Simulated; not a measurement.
# HF: a trial structure relaxed, part 2 of 3

Aim: relax HF from this start, CuAu (L1_0) type (P4/mmm, No. 123), and see where it ends.

DFT PBE, scalar-relativistic, plane waves, PAW. The steps go on from the part before.

**4. The relaxation**

input.yaml

```yaml
crystal:
  lattice:
    - [2.3135535531, 0.0, 0.0]
    - [0.0, 2.3135535531, 0.0]
    - [0.0, 0.0, 2.3135535531]
  atoms:
    - { symbol: H, position: [0.5, 0.5, 0.5] }
    - { symbol: F, position: [0.0, 0.0, 0.0] }
basis:
  ecutwfc: 420
kpoints:
  mp_grid: { grid: [24, 24, 24] }
hamiltonian:
  xc: pbe
scf:
  occupations: { method: gaussian, width: 0.1 }
output:
  forces: true
  stress: true
  eigenvalues: true
  write_density: true
  write_potential: true
  elf: true
  volumetric_format: npy
relax:
  adjacent_minimum: "off"
  f_tol: 0.01
  max_steps: 80
  cell: { stress_tol: 0.05 }
```

Run with:

```
$ dft run input.yaml --threads 1 --pin off --max-ram 2560MiB --backend cpu --events-out ev --progress --plain --runs-dir out
```

The program printed, shortened:

```text
Warning: RAYON_NUM_THREADS=1 ignored (pool sized by the plan → 1); use --threads N
[...]
Pseudopotentials: kind: paw
Pseudopotential: H, paw, valence charge 1, recommended cutoff 420 eV (normal), H.paw
Pseudopotential: F, paw, valence charge 7, recommended cutoff 420 eV (normal), F.paw
Functional definition: PBE
[...]
Crystal: 2 atoms, lattice volume = 12.383 Å³
[...]
  k-point 0: bands = ["-20.3391", "1.4399", "1.4399", "1.4399", "1.4968", "25.0802", "25.0802", "29.5981"]
[...]
--- Relaxed structure (1 steps of the walk, 1 accepted, 1 SCFs on fresh bases) ---
  F+E_penalty+E_count = -820.78194356 eV   max|allowed force component| = 3.903e-32 eV/Å   (the final SCF, on the basis selected at the relaxed cell)
  cell:  # Å, volume = 12.3834 Å³
    - [2.3135535531, 0.0, 0.0]
    - [0.0, 2.3135535531, 0.0]
    - [0.0, 0.0, 2.3135535531]
  atoms:
    - { symbol: H, position: [0.5, 0.5, 0.5] }
    - { symbol: F, position: [0.0, 0.0, 0.0] }
```

It took 8 s on 1 thread of Arm Neoverse V1, shared host; peak memory 0.33 GiB.

Step by step:

| step | E - E(step 1) (eV/cell) | largest force component (eV/Å) | pressure (GPa) | volume (Å³) |
| --- | --- | --- | --- | --- |
| 1 | 0.0000 | 0.0000 | -0.02 | 12.38 |
| 2 | 0.0000 | 0.0000 | -0.02 | 12.38 |

Step 1 is the start. Step 2 repeats the geometry before it on a plane-wave basis chosen anew for that cell, so its energy need not be comparable with the rows above.

|  | before | after | change |
| --- | --- | --- | --- |
| a (Å) | 2.314 | 2.314 | 0.0 % |
| b (Å) | 2.314 | 2.314 | 0.0 % |
| c (Å) | 2.314 | 2.314 | 0.0 % |
| volume (Å³/atom) | 6.19 | 6.19 | 0.0 % |
| shortest distance (Å) | 2.004 | 2.004 | 0.0 % |
| space group (0.01 Å) | Pm-3m | Pm-3m | same |

Forces and stress were held to the start's 48 operations: a distortion of lower symmetry was not tested.

Density in a lattice plane of the grid's cell (edges 2.31 and 2.31 Å, at 0.000 of the third edge), which holds F.

Ten even steps from '0' (0.07 e/Å³) to '9' (14.04 e/Å³):
```
887532100000000000123578
766432100000000000123466
544321000000000000012344
332211000000000000011223
111100000000000000000111
000000000000000000000000
000000000000000000000000
000000000000000000000000
000000000000000000000000
000000000000000000000000
000000000000000000000000
000000000000000000000000
000000000000000000000000
000000000000000000000000
111100000000000000000111
332211000000000000011223
544321000000000000012344
766432100000000000123466
887532100000000000123578
998643110000000001134689
```
Columns run along the first of these edges and rows up along the second, over one cell in 24 and 20 even steps from the bottom left corner. Atoms in the plane (fractional): F at (0.00, 0.00).

ELF in the same plane.

Ten even steps from ' ' (0.03) to '@' (0.81):
```
**####%%@@@@@@%%##==::..  ..::==##%%@@@@@@%%####
##%%%%@@@@@@@@%%##==..      ..==##%%@@@@@@@@%%%%
%%@@@@@@@@@@@@%%**==..      ..==**%%@@@@@@@@@@@@
@@@@@@@@@@@@@@##++--..      ..--++##@@@@@@@@@@@@
@@@@@@@@@@%%%%**==::..      ..::==**%%%%@@@@@@@@
%%%%%%%%##**++==--..          ..--==++**##%%%%%%
******++++==--::....          ....::--==++++****
------::::::....                  ....::::::----
........                                  ......
                                                
........                                  ......
------::::::....                  ....::::::----
******++++==--::....          ....::--==++++****
%%%%%%%%##**++==--..          ..--==++**##%%%%%%
@@@@@@@@@@%%%%**==::..      ..::==**%%%%@@@@@@@@
@@@@@@@@@@@@@@##++--..      ..--++##@@@@@@@@@@@@
%%@@@@@@@@@@@@%%**==..      ..==**%%@@@@@@@@@@@@
##%%%%@@@@@@@@%%##==..      ..==##%%@@@@@@@@%%%%
**####%%@@@@@@%%##==::..  ..::==##%%@@@@@@%%####
++**##%%@@@@@@%%##++::..  ..::++##%%@@@@@@%%##**
```
Columns run along the first of these edges and rows up along the second, over one cell in 24 and 20 even steps from the bottom left corner. Atoms in the plane (fractional): F at (0.00, 0.00).

Both are smooth fields of the valence electrons: close to the nuclei they are not physical.

Outside the cores ELF peaks at 0.96 at H; 0.81 in the shell around F, 0.6 Å from F.

**5. Changing settings: ecutwfc 700 eV**

input.yaml

```yaml
crystal:
  lattice:
    - [2.3135535531, 0.0, 0.0]
    - [0.0, 2.3135535531, 0.0]
    - [0.0, 0.0, 2.3135535531]
  atoms:
    - { symbol: H, position: [0.5, 0.5, 0.5] }
    - { symbol: F, position: [0.0, 0.0, 0.0] }
basis:
  ecutwfc: "700 eV"
kpoints:
  mp_grid: { grid: [24, 24, 24] }
hamiltonian:
  xc: pbe
scf:
  occupations: { method: gaussian, width: 0.1 }
output:
  forces: true
  eigenvalues: true
  stress: true
```

Run with:

```
$ dft run input.yaml --threads 1 --pin off --max-ram 2560MiB --backend cpu --events-out ev --progress --plain --runs-dir out
```

The program printed, shortened:

```text
Warning: RAYON_NUM_THREADS=1 ignored (pool sized by the plan → 1); use --threads N
[...]
[... 4 set-up lines as earlier in the session ...]
[...]
Crystal: 2 atoms, lattice volume = 12.383 Å³
[...]
--- Forces (eV/Å), atoms counted from 1 ---
  atom   1  H      0.00000000    -0.00000000     0.00000000
  atom   2  F     -0.00000000    -0.00000000     0.00000000
[...]
--- Stress (GPa, compression-positive) ---
        0.043143       0.000000       0.000000
       -0.000000       0.043143       0.000000
        0.000000       0.000000       0.043143
  P = ⅓ Tr σ = 0.0431 GPa (0.431 kbar)
--- Band table (eV; the first three rows and the last of 455) ---
  k-point 0: bands = ["-20.3375", "1.4416", "1.4416", "1.4416", "1.4975", "25.0790", "25.0790", "29.5876"]
[...]
```

Run time: 6.9 s. Hardware: 1 thread of Arm Neoverse V1, shared host; peak memory 0.36 GiB.

```
    run     ending  energy change  pressure (GPa)  gap (eV)  force (eV/Å)  cycles   time
 step 4  converged              0             0.0      0.00          0.00       -    8 s
variant  converged  -3.4 meV/atom             0.0      0.00          0.00       6  6.9 s
```

Changing the cutoff moves the energy by -3.4 meV/atom. More plane waves (700 against 420 eV) lower the energy, so the reference carries about that much basis error.

**6. Stability test: the unmoved cell on a coarse mesh**

input.yaml

```yaml
crystal:
  lattice:
    - [0.0, -2.3135535531, 0.0]
    - [-4.6271071062, 0.0, 0.0]
    - [0.0, 0.0, -4.6271071062]
  atoms:
    - { symbol: H, position: [0.5, 0.75, 0.75] }
    - { symbol: H, position: [0.5, 0.75, 0.25] }
    - { symbol: H, position: [0.5, 0.25, 0.75] }
    - { symbol: H, position: [0.5, 0.25, 0.25] }
    - { symbol: F, position: [0.0, 0.0, 0.0] }
    - { symbol: F, position: [0.0, 0.0, 0.5] }
    - { symbol: F, position: [0.0, 0.5, 0.0] }
    - { symbol: F, position: [0.0, 0.5, 0.5] }
basis:
  ecutwfc: 420
kpoints:
  mp_grid: { grid: [10, 6, 6] }
hamiltonian:
  xc: pbe
scf:
  occupations: { method: gaussian, width: 0.1 }
output:
  forces: true
  stress: true
  eigenvalues: true
```

Run with:

```
$ dft run input.yaml --threads 1 --pin off --max-ram 2560MiB --backend cpu --events-out ev --progress --plain --runs-dir out
```

The program printed, shortened:

```text
[...]
SCF converged after 6 iterations
Free energy (F): -3283.128733 eV
[...]
E sigma→0 (E₀):  -3283.128309 eV
Entropy (-TS):   -0.000849 eV (-0.106 meV/atom)
Fermi energy:    2.393268 eV
[...]
--- Forces (eV/Å), atoms counted from 1 ---
  atom   1  H     -0.00000000    -0.00000000     0.00000000
  atom   2  H      0.00000000    -0.00000000     0.00000000
  atom   3  H      0.00000000    -0.00000000     0.00000000
[...]
  atom   6  F      0.00000000    -0.00000000    -0.00000000
  atom   7  F     -0.00000000     0.00000000     0.00000000
  atom   8  F     -0.00000000     0.00000000     0.00000000
[...]
--- Stress (GPa, compression-positive) ---
       -0.039513       0.000000      -0.000000
        0.000000       0.004774       0.000000
        0.000000       0.000000      -0.039513
  P = ⅓ Tr σ = -0.0248 GPa (-0.248 kbar)
--- Band table (eV; the first three rows and the last of 60) ---
[... band rows left out ...]
[...]
```

It took 3 s on 1 thread of Arm Neoverse V1, shared host; peak memory 0.31 GiB.

The cell is 4 times the relaxed one, so that distortions of longer period can show.

(Part 2 of 3 ends here.)
